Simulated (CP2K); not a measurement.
# One shape, several levels: singlet BSiH3ClO+

We compute a comparison of 3 runs (BLYP-D3(BJ)/DZVP-MOLOPT-SR-GTH, PBE/TZV2P-MOLOPT-PBE-GTH, revPBE-D3(BJ)/TZV2P-MOLOPT-PBE-GTH) of singlet BSiH3ClO+. 

Program for the calculation: CP2K 2026.2.

### Step 1. The molecule

The species is BSiH3ClO+ (7 atoms), meant as a singlet with charge +1. As SMILES of the parent species, `[SiH3]O[B]Cl`. The shape is that of a PBE0-D4/def2-TZVP optimisation. This is one conformer, not always the lowest. That shape belongs to the parent species and isn't relaxed for this state.

Bond lengths: Si1–O2 1.667 Å, O2–B3 1.324 Å, B3–Cl4 1.747 Å, Si1–H5 1.480 Å, Si1–H6 1.482 Å, Si1–H7 1.480 Å. Angles: Si1–O2–B3 133.9°, O2–B3–Cl4 123.5°, O2–Si1–H5 107.1°, O2–Si1–H6 109.9°, O2–Si1–H7 107.2°, H5–Si1–H6 110.9°, H5–Si1–H7 110.6°, H6–Si1–H7 110.9°.

### Step 2. The energy at BLYP-D3(BJ)/DZVP-MOLOPT-SR-GTH (core potential) (run 1)

The input, molecule.xyz:

```xyz
7

Si    -0.573000     0.775400     0.374800
O      0.044900    -0.648400    -0.233600
B      1.256200    -1.042100    -0.596600
Cl     1.605000    -2.636800    -1.219100
H     -1.201300     0.456800     1.676100
H      0.515600     1.766600     0.541200
H     -1.586300     1.260400    -0.588400
```

The input, job.inp:

```
&GLOBAL
    PROJECT_NAME job
    RUN_TYPE ENERGY
    PRINT_LEVEL MEDIUM
&END GLOBAL

&FORCE_EVAL
    METHOD QUICKSTEP
    &DFT
        BASIS_SET_FILE_NAME BASIS_MOLOPT
        POTENTIAL_FILE_NAME GTH_POTENTIALS
        CHARGE 1
        # Quickstep
        &QS
            METHOD GPW
            EPS_DEFAULT 1.0E-10
        &END QS
        &MGRID
            CUTOFF 400
            REL_CUTOFF 50
            NGRIDS 4
        &END MGRID
        # isolated system
        &POISSON
            PERIODIC NONE
            POISSON_SOLVER MULTIPOLE
        &END POISSON
        # self-consistent field
        &SCF
            SCF_GUESS ATOMIC
            EPS_SCF 1.0E-06
            MAX_SCF 150
            ADDED_MOS 5
            &DIAGONALIZATION
                ALGORITHM STANDARD
            &END DIAGONALIZATION
            &MIXING
                METHOD BROYDEN_MIXING
                ALPHA 0.4
                NBUFFER 4
            &END MIXING
        &END SCF
        &XC
            &XC_FUNCTIONAL BLYP
            &END XC_FUNCTIONAL
            &VDW_POTENTIAL
                POTENTIAL_TYPE PAIR_POTENTIAL
                &PAIR_POTENTIAL
                    TYPE DFTD3(BJ)
                    PARAMETER_FILE_NAME dftd3.dat
                    REFERENCE_FUNCTIONAL BLYP
                    R_CUTOFF 15
                &END PAIR_POTENTIAL
            &END VDW_POTENTIAL
        &END XC
        &PRINT
            &MOMENTS
                PERIODIC F
                REFERENCE COM
                MAX_MOMENT 1
            &END MOMENTS
            &MO ON
                ENERGIES T
                OCCUPATION_NUMBERS T
                NDIGITS 6
                &EACH
                    QS_SCF 0
                &END EACH
                ADD_LAST NUMERIC
            &END MO
            &HIRSHFELD OFF
            &END HIRSHFELD
        &END PRINT
    &END DFT
    &SUBSYS
        # vacuum box
        &CELL
            ABC 10.2 11.4 9.9
            PERIODIC NONE
        &END CELL
        &TOPOLOGY
            COORD_FILE_NAME molecule.xyz
            COORD_FILE_FORMAT XYZ
            &CENTER_COORDINATES
            &END CENTER_COORDINATES
        &END TOPOLOGY
        &KIND Si
            BASIS_SET DZVP-MOLOPT-SR-GTH-q4
            POTENTIAL GTH-BLYP-q4
        &END KIND
        &KIND O
            BASIS_SET DZVP-MOLOPT-SR-GTH-q6
            POTENTIAL GTH-BLYP-q6
        &END KIND
        &KIND B
            BASIS_SET DZVP-MOLOPT-SR-GTH-q3
            POTENTIAL GTH-BLYP-q3
        &END KIND
        &KIND Cl
            BASIS_SET DZVP-MOLOPT-SR-GTH-q7
            POTENTIAL GTH-BLYP-q7
        &END KIND
        &KIND H
            BASIS_SET DZVP-MOLOPT-SR-GTH-q1
            POTENTIAL GTH-BLYP-q1
        &END KIND
    &END SUBSYS
&END FORCE_EVAL
```

Run with:

```bash
$ OMP_NUM_THREADS=1 cp2k.psmp -i job.inp > job.out 2>&1
```

Output:

```text
CP2K| version string:                                       CP2K version 2026.2
[...]
 GLOBAL| Method name                                                        CP2K
[...]
 GLOBAL| Run type                                                         ENERGY
[...]
 DFT| Spin restricted Kohn-Sham (RKS) calculation                            RKS
 DFT| Multiplicity                                                             1
[...]
 DFT| Charge                                                                   1
[...]
 FUNCTIONAL| BECKE88:
 FUNCTIONAL| LYP:
[...]
 QS| Method:                                                                 GPW
[...]
 QS| Density cutoff [a.u.]:                                                200.0
[...]
 QS| Relative density cutoff [a.u.]:                                        25.0
[...]
                             - Atoms:                                          7
[...]
                             - Spherical basis functions:                     67
[...]
 Number of electrons:                                                         22
[...]
     1 NoMix/Diag. 0.40E+00    1.7     1.33369043       -38.3870593503 -3.84E+01
[...]
  *** SCF run converged in    21 steps ***
[...]
  Overlap energy of the core charge distribution:               0.00000238818383
  Self energy of the core charge distribution:                -95.90969759316339
  Core Hamiltonian energy:                                     25.00194528617554
  Hartree energy:                                              41.08082814853517
  Exchange-correlation energy:                                 -9.33265334324112
  Dispersion energy:                                           -0.01137993579350
  Total energy:                                               -39.17095504930347
[...]
 ENERGY| Total FORCE_EVAL ( QS ) energy [hartree]            -39.170955049303466
[...]
```

Run time: 44 s. Hardware: 1 thread of AMD EPYC 7R43 (Zen 3), shared host; peak memory 1.4 GiB.

### Step 3. The energy at PBE/TZV2P-MOLOPT-PBE-GTH (core potential) (run 2)

molecule.xyz is that of step 2.

The input, mol.inp:

```
&GLOBAL
  PROJECT_NAME mol
  RUN_TYPE ENERGY
  PRINT_LEVEL MEDIUM
&END GLOBAL

&FORCE_EVAL
  METHOD QUICKSTEP
  &DFT
    BASIS_SET_FILE_NAME BASIS_MOLOPT_UZH
    POTENTIAL_FILE_NAME POTENTIAL_UZH
    CHARGE 1
    ! Quickstep
    &QS
      METHOD GPW
      EPS_DEFAULT 1.0E-10
    &END QS
    ! real-space grids
    &MGRID
      CUTOFF 400
      REL_CUTOFF 50
      NGRIDS 4
    &END MGRID
    ! isolated system
    &POISSON
      PERIODIC NONE
      POISSON_SOLVER MULTIPOLE
    &END POISSON
    &SCF
      SCF_GUESS ATOMIC
      EPS_SCF 1.0E-06
      MAX_SCF 100
      ADDED_MOS 3
      &DIAGONALIZATION
        ALGORITHM STANDARD
      &END DIAGONALIZATION
      &MIXING
        METHOD PULAY_MIXING
        ALPHA 0.2
        NBUFFER 8
      &END MIXING
    &END SCF
    ! functional
    &XC
      &XC_FUNCTIONAL PBE
      &END XC_FUNCTIONAL
    &END XC
    ! extra output
    &PRINT
      &MOMENTS
        PERIODIC F
        REFERENCE COM
        MAX_MOMENT 1
      &END MOMENTS
      &MO ON
        ENERGIES T
        OCCUPATION_NUMBERS T
        NDIGITS 6
        &EACH
          QS_SCF 0
        &END EACH
        ADD_LAST NUMERIC
      &END MO
      &HIRSHFELD OFF
      &END HIRSHFELD
    &END PRINT
  &END DFT
  &SUBSYS
    &CELL
      ABC 10.2 11.4 9.9
      PERIODIC NONE
    &END CELL
    &TOPOLOGY
      COORD_FILE_NAME molecule.xyz
      COORD_FILE_FORMAT XYZ
      &CENTER_COORDINATES
      &END CENTER_COORDINATES
    &END TOPOLOGY
    &KIND Si
      BASIS_SET TZV2P-MOLOPT-PBE-GTH-q4
      POTENTIAL GTH-PBE-q4
    &END KIND
    &KIND O
      BASIS_SET TZV2P-MOLOPT-PBE-GTH-q6
      POTENTIAL GTH-PBE-q6
    &END KIND
    &KIND B
      BASIS_SET TZV2P-MOLOPT-PBE-GTH-q3
      POTENTIAL GTH-PBE-q3
    &END KIND
    &KIND Cl
      BASIS_SET TZV2P-MOLOPT-PBE-GTH-q7
      POTENTIAL GTH-PBE-q7
    &END KIND
    &KIND H
      BASIS_SET TZV2P-MOLOPT-PBE-GTH-q1
      POTENTIAL GTH-PBE-q1
    &END KIND
  &END SUBSYS
&END FORCE_EVAL
```

Run with:

```bash
$ OMP_NUM_THREADS=1 cp2k.psmp -i mol.inp > mol.out 2>&1
```

Output:

```text
CP2K| version string:                                       CP2K version 2026.2
[...]
 GLOBAL| Method name                                                        CP2K
[...]
 GLOBAL| Run type                                                         ENERGY
[...]
 DFT| Spin restricted Kohn-Sham (RKS) calculation                            RKS
 DFT| Multiplicity                                                             1
[...]
 DFT| Charge                                                                   1
[...]
 FUNCTIONAL| PBE:
 QS| Method:                                                                 GPW
[...]
 QS| Density cutoff [a.u.]:                                                200.0
[...]
 QS| Relative density cutoff [a.u.]:                                        25.0
[...]
                             - Atoms:                                          7
[...]
                             - Spherical basis functions:                    158
[...]
 Number of electrons:                                                         22
[...]
     1 NoMix/Diag. 0.20E+00    2.4     1.27527152       -38.6108227921 -3.86E+01
[...]
    20 Pulay/Diag. 0.20E+00    2.2     0.00000070       -39.2553106493  1.15E-06
  *** SCF run converged in    20 steps ***
[...]
  Overlap energy of the core charge distribution:               0.00000196325351
  Self energy of the core charge distribution:                -95.77505348896459
  Core Hamiltonian energy:                                     24.88523310683573
  Hartree energy:                                              41.04081785424006
  Exchange-correlation energy:                                 -9.40631008468619
  Total energy:                                               -39.25531064932147
[...]
 ENERGY| Total FORCE_EVAL ( QS ) energy [hartree]            -39.255310649321473
[...]
```

It took 50 s on 1 thread of AMD EPYC 7R43 (Zen 3), shared host; peak memory 1.5 GiB.

### Step 4. The energy at revPBE-D3(BJ)/TZV2P-MOLOPT-PBE-GTH (core potential) (run 3)

The input, molecule.inp:

```
&FORCE_EVAL
 METHOD QS
 &DFT
  BASIS_SET_FILE_NAME BASIS_MOLOPT_UZH
  POTENTIAL_FILE_NAME POTENTIAL_UZH
  CHARGE 1
  &QS
   METHOD GPW
   EPS_DEFAULT 1.0E-10
  &END
  &MGRID
   CUTOFF 400
   REL_CUTOFF 50
   NGRIDS 4
  &END
  ! no periodic images
  &POISSON
   PERIODIC NONE
   POISSON_SOLVER MULTIPOLE
  &END
  ! self-consistent field
  &SCF
   SCF_GUESS ATOMIC
   EPS_SCF 1.0E-06
   MAX_SCF 150
   ADDED_MOS 10
   &DIAGONALIZATION
    ALGORITHM STANDARD
   &END
   &MIXING
    METHOD PULAY_MIXING
    ALPHA 0.3
    NBUFFER 8
   &END
  &END
  ! exchange and correlation
  &XC
   &XC_FUNCTIONAL
    &PBE
     PARAMETRIZATION REVPBE
    &END
   &END
   &VDW_POTENTIAL
    POTENTIAL_TYPE PAIR_POTENTIAL
    &PAIR_POTENTIAL
     TYPE DFTD3(BJ)
     PARAMETER_FILE_NAME dftd3.dat
     REFERENCE_FUNCTIONAL revPBE
     R_CUTOFF 15
    &END
   &END
  &END
  &PRINT
   &MOMENTS
    PERIODIC F
    REFERENCE COM
    MAX_MOMENT 1
   &END
   &MO ON
    ENERGIES T
    OCCUPATION_NUMBERS T
    NDIGITS 6
    &EACH
     QS_SCF 0
    &END
    ADD_LAST NUMERIC
   &END
   &HIRSHFELD OFF
   &END
  &END
 &END
 &SUBSYS
  &CELL
   ABC 10.2 11.4 9.9
   PERIODIC NONE
  &END
  &COORD
   SCALED T
   Si   0.44290686   0.60618421   0.51477778
   O    0.50348529   0.48128947   0.45332323
   B    0.62224020   0.44675439   0.41665657
   Cl   0.65643627   0.30686842   0.35377778
   H    0.38130882   0.57823684   0.64622222
   H    0.54963235   0.69313158   0.53158586
   H    0.34356373   0.64872807   0.41748485
  &END
  &KIND Si
   BASIS_SET TZV2P-MOLOPT-PBE-GTH-q4
   POTENTIAL GTH-PBE-q4
  &END
  &KIND O
   BASIS_SET TZV2P-MOLOPT-PBE-GTH-q6
   POTENTIAL GTH-PBE-q6
  &END
  &KIND B
   BASIS_SET TZV2P-MOLOPT-PBE-GTH-q3
   POTENTIAL GTH-PBE-q3
  &END
  &KIND Cl
   BASIS_SET TZV2P-MOLOPT-PBE-GTH-q7
   POTENTIAL GTH-PBE-q7
  &END
  &KIND H
   BASIS_SET TZV2P-MOLOPT-PBE-GTH-q1
   POTENTIAL GTH-PBE-q1
  &END
 &END
&END

&GLOBAL
 PROJECT_NAME molecule
 RUN_TYPE ENERGY
 PRINT_LEVEL MEDIUM
&END
```

Run with:

```bash
$ OMP_NUM_THREADS=1 cp2k.psmp -i molecule.inp -o molecule.out
```

Output:

```text
CP2K| version string:                                       CP2K version 2026.2
[...]
 GLOBAL| Method name                                                        CP2K
[...]
 GLOBAL| Run type                                                         ENERGY
[...]
 DFT| Spin restricted Kohn-Sham (RKS) calculation                            RKS
 DFT| Multiplicity                                                             1
[...]
 DFT| Charge                                                                   1
[...]
 FUNCTIONAL| PBE:
[...]
 QS| Method:                                                                 GPW
[...]
 QS| Density cutoff [a.u.]:                                                200.0
[...]
 QS| Relative density cutoff [a.u.]:                                        25.0
[...]
                             - Atoms:                                          7
[...]
                             - Spherical basis functions:                    158
[...]
 Number of electrons:                                                         22
[...]
     1 NoMix/Diag. 0.30E+00    2.2     1.27425569       -38.6698680955 -3.87E+01
[...]
  *** SCF run converged in    20 steps ***
[...]
  Overlap energy of the core charge distribution:               0.00000196325223
  Self energy of the core charge distribution:                -95.77505348896459
  Core Hamiltonian energy:                                     24.93240050501225
  Hartree energy:                                              41.00896178366811
  Exchange-correlation energy:                                 -9.47826783983369
  Dispersion energy:                                           -0.01249794970153
  Total energy:                                               -39.32445502656723
[...]
 ENERGY| Total FORCE_EVAL ( QS ) energy [hartree]            -39.324455026567229
[...]
```

Wall time 50 s (1 thread of AMD EPYC 7R43 (Zen 3), shared host); peak memory 1.5 GiB.

### Step 5. All runs side by side

| run | level | core potential | iteration cap | energy (Eh) | HOMO energy (eV) | LUMO energy (eV) | HOMO–LUMO gap (eV) | wall time |
| --- | --- | --- | --- | --- | --- | --- | --- | --- |
| 1 | BLYP-D3(BJ)/DZVP-MOLOPT-SR-GTH (core potential) | GTH-BLYP | 150 | -39.170955 | -13.01 | -11.23 | 1.78 | 44 s |
| 2 | PBE/TZV2P-MOLOPT-PBE-GTH (core potential) | GTH-PBE | 100 | -39.255311 | -13.07 | -11.33 | 1.74 | 50 s |
| 3 | revPBE-D3(BJ)/TZV2P-MOLOPT-PBE-GTH (core potential) | GTH-PBE | 150 | -39.324455 | -13.06 | -11.29 | 1.77 | 50 s |

### Step 6. Results

| quantity | value |
| --- | --- |
| run 3: total energy | -39.32446 Eh |
| run 3: HOMO energy | -13.06 eV |
| run 3: LUMO energy | -11.29 eV |
| run 3: HOMO–LUMO gap | 1.77 eV |
| run 3: dispersion energy | -32.81 kJ/mol |

In words: The HOMO–LUMO gap runs from 1.74 eV (PBE/TZV2P-MOLOPT-PBE-GTH) to 1.78 eV (BLYP-D3(BJ)/DZVP-MOLOPT-SR-GTH). The two ends differ in method and basis. Totals of different functionals can't be ranked against each other. All runs together took 2.4 min, the longest 50 s.
